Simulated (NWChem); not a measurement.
C3H2F4 cation, doublet; SMILES of the neutral closed-shell parent F/C=C/C(F)(F)F

```xyz
9

F     -0.1660    -2.8196     0.0000
C      0.3254    -1.6409     0.0000
C     -0.5507    -0.5254     0.0000
C     -0.0172     0.8980     0.0000
F     -0.4839     1.4995    -1.0977
F     -0.4839     1.4995     1.0977
F      1.3193     0.9162     0.0000
H      1.4332    -1.5736     0.0000
H     -1.6476    -0.6754     0.0000
```
Atoms are numbered in this order, from 1.

All runs: NWChem. Pople sets run with spherical d functions. Spin-unrestricted. All runs use the structure optimised with PBE-D3(BJ)/def2-SVP, spin-unrestricted. No frequency run checked for a minimum. The spin multiplicity was typed, not searched, and may not be the lowest. No stability test was run on the SCF state.

Q: Taking PBE/6-311++G** as the yardstick, which of these has the fewest basis functions while keeping “highest occupied level (eV)” within 0.1 eV of it: PBE/STO-3G; PBE/6-31+G*; PBE/3-21G; PBE/6-311G**; PBE/6-31G*?

A: PBE/6-31+G* (a larger set in the list lies outside the tolerance).
```tsv
level	basis functions	highest occupied level (eV)
PBE/STO-3G	37	-11.09
PBE/3-21G	67	-14.57
PBE/6-31G*	102	-14.55
PBE/6-31+G*	130	-14.94
PBE/6-311G**	138	-14.83
PBE/6-311++G**	168	-15.00
```

The yardstick is one finite set, not the basis-set limit.
